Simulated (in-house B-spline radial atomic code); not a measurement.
# Pb³⁹⁺: excited configurations in jj coupling

Wanted: excitation energies of Pb³⁹⁺ as differences of total energies (ΔSCF).

The numbers are computed with in-house B-spline radial atomic code version 1 (Dirac-Hartree-Fock, average of configuration, Fermi nucleus, basis-set limit), except any that are marked as measured or tabulated.

## 1. The system

* element: lead (Z = 82)
* charge: +39
* electrons: 43
* configuration: 1s2 2s2 2p6 3s2 3p6 3d10 4s2 4p6 4d-4 4d+3
* Hamiltonian: Dirac-Coulomb
* nucleus: Fermi, rms radius 5.501 fm

In configurations, a minus sign after the shell means j = l − 1/2 and a plus sign j = l + 1/2; the count of electrons follows.

Settings of the run:

```ini
Z = 82
electrons = 43.0
configuration = 1s2 2s2 2p6 3s2 3p6 3d10 4s2 4p6 4d-4 4d+3
hamiltonian = dirac
method = hf
spin_polarised = False
nucleus = fermi
rms_radius = 5.5012
mass_number = 208
atomic_mass = 207.976652005
speed_of_light = 137.035999084
```

This reference run was done before. Its total energy is -20000.897077 hartree, and its levels are (the highest eight at most):

```csv
orbital,occupation,energy (eV),<r> (bohr)
3p3/2,4,-4780.00,0.1784
3d3/2,4,-4307.26,0.1550
3d5/2,6,-4196.97,0.1599
4s1/2,2,-2409.89,0.3569
4p1/2,2,-2282.20,0.3541
4p3/2,4,-2120.69,0.3783
4d3/2,4,-1916.83,0.3686
4d5/2,3,-1884.22,0.3755
```

## 2. Run with 1s2 2s2 2p6 3s2 3p6 3d-4 3d+5 4s2 4p6 4d-4 4d+3 7d-1

Settings: those of step 1 with these lines changed.

```diff
@@ -2,3 +2,3 @@
 electrons = 43.0
-configuration = 1s2 2s2 2p6 3s2 3p6 3d10 4s2 4p6 4d-4 4d+3
+configuration = 1s2 2s2 2p6 3s2 3p6 3d-4 3d+5 4s2 4p6 4d-4 4d+3 7d-1
 hamiltonian = dirac
```

Main fields of the result record, rounded:

```text
{
  "status": "converged",
  "iterations": 8,
  "energy [hartree]": {"total": -19866.2444942, "kinetic": 23270.6794839, "nuclear": -47418.9836589, "coulomb": 4585.0723879, "exact_exchange": -303.012707116},
  "breit [hartree]": {"gaunt": 27.19487, "retardation": -2.852115, "frequency_dependence": -0.565776},
  "qed [hartree]": {"self_energy": 20.99243, "uehling": -4.456057, "wichmann_kroll": 0.2051074},
  "recoil [hartree]": 0.03253499,
  "total_with_corrections [hartree]": -19825.6935058,
  "orbitals [hartree, bohr; first row names the columns]": [
    ["name", "occ", "eps", "<r>"],
    ["1s1/2", 2.0, -3323.0958, 0.016055],
    ["2s1/2", 2.0, -655.21013, 0.06685],
    ["2p1/2", 2.0, -630.98001, 0.054938],
    ["2p3/2", 4.0, -550.11488, 0.063771],
    ["3s1/2", 2.0, -208.67713, 0.17172],
    ["3p1/2", 2.0, -198.05994, 0.1623],
    ["3p3/2", 4.0, -179.092, 0.17757],
    ["3d3/2", 4.0, -162.3093, 0.15395],
    ["3d5/2", 5.0, -158.14741, 0.15869],
    ["4s1/2", 2.0, -90.612493, 0.35383],
    ["4p1/2", 2.0, -85.959577, 0.35056],
    ["4p3/2", 4.0, -79.865632, 0.37441],
    ["4d3/2", 4.0, -72.48442, 0.3636],
    ["4d5/2", 3.0, -71.192443, 0.37089],
    ["7d3/2", 1.0, -19.215352, 1.4936]
  ],
  "sum_r [bohr^k]": {"-1": 578.3395, "1": 10.28546, "2": 5.343599},
  "energy_minus_base [hartree]": 134.652583,
  "energy_minus_base_with_corrections [hartree]": 134.525609
}
```

It took 0.36 s on 1 thread, shared host.

energy_minus_base is the energy less that of the reference run.

## 3. Run with 1s2 2s2 2p6 3s2 3p6 3d-4 3d+5 4s2 4p6 4d-3 4d+4 4f+1

Settings: those of step 2 with these lines changed.

```diff
@@ -2,3 +2,3 @@
 electrons = 43.0
-configuration = 1s2 2s2 2p6 3s2 3p6 3d-4 3d+5 4s2 4p6 4d-4 4d+3 7d-1
+configuration = 1s2 2s2 2p6 3s2 3p6 3d-4 3d+5 4s2 4p6 4d-3 4d+4 4f+1
 hamiltonian = dirac
```

From the record:

```text
{
  "status": "converged",
  "iterations": 8,
  "energy [hartree]": {"total": -19906.5186731, "kinetic": 23306.6572837, "nuclear": -47570.5028845, "coulomb": 4660.72689078, "exact_exchange": -303.399963017},
  "breit [hartree]": {"gaunt": 27.16171, "retardation": -2.852506, "frequency_dependence": -0.5662437},
  "qed [hartree]": {"self_energy": 20.99225, "uehling": -4.455567, "wichmann_kroll": 0.2050846},
  "recoil [hartree]": 0.03254797,
  "total_with_corrections [hartree]": -19866.001394,
  "orbitals [hartree, bohr; first row names the columns]": [
    ["name", "occ", "eps", "<r>"],
    ["1s1/2", 2.0, -3321.2287, 0.016055],
    ["2s1/2", 2.0, -653.24922, 0.066845],
    ["2p1/2", 2.0, -628.97672, 0.054928],
    ["2p3/2", 4.0, -548.19708, 0.063767],
    ["3s1/2", 2.0, -206.69258, 0.17181],
    ["3p1/2", 2.0, -196.03315, 0.16235],
    ["3p3/2", 4.0, -177.15121, 0.17774],
    ["3d3/2", 4.0, -160.21276, 0.15429],
    ["3d5/2", 5.0, -156.24996, 0.15853],
    ["4s1/2", 2.0, -89.080525, 0.3553],
    ["4p1/2", 2.0, -84.203346, 0.35231],
    ["4p3/2", 4.0, -78.506862, 0.37624],
    ["4d3/2", 3.0, -70.92983, 0.36588],
    ["4d5/2", 4.0, -69.787783, 0.37354],
    ["4f7/2", 1.0, -60.801218, 0.34556]
  ],
  "sum_r [bohr^k]": {"-1": 580.1873, "1": 9.177345, "2": 3.009972},
  "energy_minus_base [hartree]": 94.3784042,
  "energy_minus_base_with_corrections [hartree]": 94.2177205
}
```

It took 0.35 s on 1 thread, shared host.

## 4. 1s2 2s2 2p6 3s2 3p6 3d10 4s2 4p6 4d-4 4d+2 5s1

Settings: those of step 3 with these lines changed.

```diff
@@ -2,3 +2,3 @@
 electrons = 43.0
-configuration = 1s2 2s2 2p6 3s2 3p6 3d-4 3d+5 4s2 4p6 4d-3 4d+4 4f+1
+configuration = 1s2 2s2 2p6 3s2 3p6 3d10 4s2 4p6 4d-4 4d+2 5s1
 hamiltonian = dirac
```

From the record:

```text
{
  "status": "converged",
  "iterations": 8,
  "energy [hartree]": {"total": -19980.0253914, "kinetic": 23387.5197852, "nuclear": -47757.3188315, "coulomb": 4699.9529949, "exact_exchange": -310.179339991},
  "breit [hartree]": {"gaunt": 27.34761, "retardation": -2.869728, "frequency_dependence": -0.5654388},
  "qed [hartree]": {"self_energy": 21.0204, "uehling": -4.461399, "wichmann_kroll": 0.2053394},
  "recoil [hartree]": 0.03259369,
  "total_with_corrections [hartree]": -19939.3160175,
  "orbitals [hartree, bohr; first row names the columns]": [
    ["name", "occ", "eps", "<r>"],
    ["1s1/2", 2.0, -3319.0686, 0.016055],
    ["2s1/2", 2.0, -651.36523, 0.066875],
    ["2p1/2", 2.0, -627.00327, 0.054954],
    ["2p3/2", 4.0, -546.30047, 0.063816],
    ["3s1/2", 2.0, -206.02645, 0.17225],
    ["3p1/2", 2.0, -195.19427, 0.16293],
    ["3p3/2", 4.0, -176.58602, 0.17826],
    ["3d3/2", 4.0, -159.2707, 0.15483],
    ["3d5/2", 6.0, -155.16054, 0.15981],
    ["4s1/2", 2.0, -89.185059, 0.35586],
    ["4p1/2", 2.0, -84.511929, 0.35303],
    ["4p3/2", 4.0, -78.421535, 0.37722],
    ["4d3/2", 4.0, -71.064433, 0.3671],
    ["4d5/2", 2.0, -69.838702, 0.37396],
    ["5s1/2", 1.0, -48.328961, 0.62868]
  ],
  "sum_r [bohr^k]": {"-1": 582.4657, "1": 9.264305, "2": 3.195039},
  "energy_minus_base [hartree]": 20.8716859,
  "energy_minus_base_with_corrections [hartree]": 20.9030971
}
```

It took 0.3 s on 1 thread, shared host.

## 5. 1s2 2s2 2p6 3s2 3p6 3d10 4s2 4p-1 4p+4 4d-3 4d+4 7d-1

Settings: those of step 4 with these lines changed.

```diff
@@ -2,3 +2,3 @@
 electrons = 43.0
-configuration = 1s2 2s2 2p6 3s2 3p6 3d10 4s2 4p6 4d-4 4d+2 5s1
+configuration = 1s2 2s2 2p6 3s2 3p6 3d10 4s2 4p-1 4p+4 4d-3 4d+4 7d-1
 hamiltonian = dirac
```

From the record:

```text
{
  "status": "converged",
  "iterations": 8,
  "energy [hartree]": {"total": -19935.2523506, "kinetic": 23315.8449607, "nuclear": -47596.3330849, "coulomb": 4651.33525976, "exact_exchange": -306.099486237},
  "breit [hartree]": {"gaunt": 27.18406, "retardation": -2.856795, "frequency_dependence": -0.5694412},
  "qed [hartree]": {"self_energy": 20.98087, "uehling": -4.451943, "wichmann_kroll": 0.2048971},
  "recoil [hartree]": 0.03257646,
  "total_with_corrections [hartree]": -19894.7281299,
  "orbitals [hartree, bohr; first row names the columns]": [
    ["name", "occ", "eps", "<r>"],
    ["1s1/2", 2.0, -3320.7185, 0.016054],
    ["2s1/2", 2.0, -652.58371, 0.066868],
    ["2p1/2", 2.0, -628.15432, 0.054949],
    ["2p3/2", 4.0, -547.6103, 0.063807],
    ["3s1/2", 2.0, -207.08194, 0.17222],
    ["3p1/2", 2.0, -196.16379, 0.16308],
    ["3p3/2", 4.0, -177.68969, 0.17822],
    ["3d3/2", 4.0, -160.26376, 0.15502],
    ["3d5/2", 6.0, -156.34434, 0.1597],
    ["4s1/2", 2.0, -89.899597, 0.35561],
    ["4p1/2", 1.0, -85.305602, 0.3523],
    ["4p3/2", 4.0, -79.455874, 0.37629],
    ["4d3/2", 3.0, -71.737152, 0.36619],
    ["4d5/2", 4.0, -70.749021, 0.37296],
    ["7d3/2", 1.0, -19.155163, 1.4981]
  ],
  "sum_r [bohr^k]": {"-1": 580.5023, "1": 10.14991, "2": 5.285811},
  "energy_minus_base [hartree]": 65.6447267,
  "energy_minus_base_with_corrections [hartree]": 65.4909846
}
```

Wall time 0.37 s (1 thread, shared host).

## 6. 1s2 2s2 2p6 3s2 3p6 3d-4 3d+5 4s2 4p6 4d-3 4d+4 5p+1

Settings: those of step 5 with these lines changed.

```diff
@@ -2,3 +2,3 @@
 electrons = 43.0
-configuration = 1s2 2s2 2p6 3s2 3p6 3d10 4s2 4p-1 4p+4 4d-3 4d+4 7d-1
+configuration = 1s2 2s2 2p6 3s2 3p6 3d-4 3d+5 4s2 4p6 4d-3 4d+4 5p+1
 hamiltonian = dirac
```

From the record:

```text
{
  "status": "converged",
  "iterations": 8,
  "energy [hartree]": {"total": -19889.9493879, "kinetic": 23292.8568424, "nuclear": -47499.0226676, "coulomb": 4618.58725521, "exact_exchange": -302.370817962},
  "breit [hartree]": {"gaunt": 27.20305, "retardation": -2.85857, "frequency_dependence": -0.5696181},
  "qed [hartree]": {"self_energy": 20.99961, "uehling": -4.455946, "wichmann_kroll": 0.2051046},
  "recoil [hartree]": 0.03256467,
  "total_with_corrections [hartree]": -19849.3931943,
  "orbitals [hartree, bohr; first row names the columns]": [
    ["name", "occ", "eps", "<r>"],
    ["1s1/2", 2.0, -3322.1423, 0.016055],
    ["2s1/2", 2.0, -654.32591, 0.066853],
    ["2p1/2", 2.0, -630.01499, 0.054936],
    ["2p3/2", 4.0, -549.27296, 0.063774],
    ["3s1/2", 2.0, -207.85193, 0.17174],
    ["3p1/2", 2.0, -197.20422, 0.16231],
    ["3p3/2", 4.0, -178.28912, 0.17761],
    ["3d3/2", 4.0, -161.38926, 0.15424],
    ["3d5/2", 5.0, -157.36424, 0.1584],
    ["4s1/2", 2.0, -89.881712, 0.35403],
    ["4p1/2", 2.0, -85.017274, 0.35094],
    ["4p3/2", 4.0, -79.249147, 0.37463],
    ["4d3/2", 3.0, -71.713231, 0.36391],
    ["4d5/2", 4.0, -70.480264, 0.37166],
    ["5p3/2", 1.0, -44.172273, 0.66538]
  ],
  "sum_r [bohr^k]": {"-1": 579.3156, "1": 9.470541, "2": 3.348158},
  "energy_minus_base [hartree]": 110.947689,
  "energy_minus_base_with_corrections [hartree]": 110.82592
}
```

Run time: 0.33 s. Hardware: 1 thread, shared host.

## 7. Run with 1s2 2s2 2p6 3s2 3p6 3d10 4s2 4p6 4d-1 4d+6

Settings: those of step 6 with these lines changed.

```diff
@@ -2,3 +2,3 @@
 electrons = 43.0
-configuration = 1s2 2s2 2p6 3s2 3p6 3d-4 3d+5 4s2 4p6 4d-3 4d+4 5p+1
+configuration = 1s2 2s2 2p6 3s2 3p6 3d10 4s2 4p6 4d-1 4d+6
 hamiltonian = dirac
```

From the record:

```text
{
  "status": "converged",
  "iterations": 8,
  "energy [hartree]": {"total": -19997.5327587, "kinetic": 23389.707164, "nuclear": -47808.1870859, "coulomb": 4734.2495088, "exact_exchange": -313.302345577},
  "breit [hartree]": {"gaunt": 27.292, "retardation": -2.873234, "frequency_dependence": -0.5686496},
  "qed [hartree]": {"self_energy": 20.99237, "uehling": -4.453583, "wichmann_kroll": 0.2049931},
  "recoil [hartree]": 0.03254918,
  "total_with_corrections [hartree]": -19956.9063056,
  "orbitals [hartree, bohr; first row names the columns]": [
    ["name", "occ", "eps", "<r>"],
    ["1s1/2", 2.0, -3318.262, 0.016054],
    ["2s1/2", 2.0, -650.43121, 0.066878],
    ["2p1/2", 2.0, -625.90694, 0.054942],
    ["2p3/2", 4.0, -545.5068, 0.063823],
    ["3s1/2", 2.0, -205.17856, 0.17234],
    ["3p1/2", 2.0, -194.29594, 0.16296],
    ["3p3/2", 4.0, -175.80467, 0.17844],
    ["3d3/2", 4.0, -158.18413, 0.15526],
    ["3d5/2", 6.0, -154.49626, 0.15961],
    ["4s1/2", 2.0, -88.62123, 0.35683],
    ["4p1/2", 2.0, -83.34657, 0.35423],
    ["4p3/2", 4.0, -78.262444, 0.37786],
    ["4d3/2", 1.0, -70.424112, 0.3683],
    ["4d5/2", 6.0, -69.344485, 0.37548]
  ],
  "sum_r [bohr^k]": {"-1": 583.0859, "1": 9.048864, "2": 2.945652},
  "energy_minus_base [hartree]": 3.36431863,
  "energy_minus_base_with_corrections [hartree]": 3.31280892
}
```

It took 0.27 s on 1 thread, shared host.

## 8. All configurations in order

| net move | configuration | energy above the reference (eV) | with Breit, QED, recoil (eV) | largest <r> (bohr) |
| --- | --- | --- | --- | --- |
| 3×4d3/2 → 3×4d5/2 | 1s2 2s2 2p6 3s2 3p6 3d10 4s2 4p6 4d-1 4d+6 | 91.548 | 90.146 | 0.378 |
| 4d5/2 → 5s | 1s2 2s2 2p6 3s2 3p6 3d10 4s2 4p6 4d-4 4d+2 5s1 | 567.95 | 568.80 | 0.629 |
| 4d3/2, 4p1/2 → 4d5/2, 7d3/2 | 1s2 2s2 2p6 3s2 3p6 3d10 4s2 4p-1 4p+4 4d-3 4d+4 7d-1 | 1786.28 | 1782.10 | 1.50 |
| 3d5/2, 4d3/2 → 4d5/2, 4f7/2 | 1s2 2s2 2p6 3s2 3p6 3d-4 3d+5 4s2 4p6 4d-3 4d+4 4f+1 | 2568.17 | 2563.79 | 0.376 |
| 3d5/2, 4d3/2 → 4d5/2, 5p3/2 | 1s2 2s2 2p6 3s2 3p6 3d-4 3d+5 4s2 4p6 4d-3 4d+4 5p+1 | 3019.04 | 3015.73 | 0.665 |
| 3d5/2 → 7d3/2 | 1s2 2s2 2p6 3s2 3p6 3d-4 3d+5 4s2 4p6 4d-4 4d+3 7d-1 | 3664.08 | 3660.63 | 1.49 |

**Reading.** The energies run from 91.548 eV (3×4d3/2 → 3×4d5/2) to 3664.08 eV (3d5/2 → 7d3/2). 3 of them lie more than 2 % above the ionisation threshold that Koopmans' theorem gives (1884.22 eV), where such states can decay by emitting an electron. Two partly filled shells share a symmetry and can mix in the average, which may lower the energy, for: 4d3/2, 4p1/2 → 4d5/2, 7d3/2; 3d5/2, 4d3/2 → 4d5/2, 4f7/2; 3d5/2, 4d3/2 → 4d5/2, 5p3/2; 3d5/2 → 7d3/2. These are averages over configurations, without correlation, not spectroscopic levels.
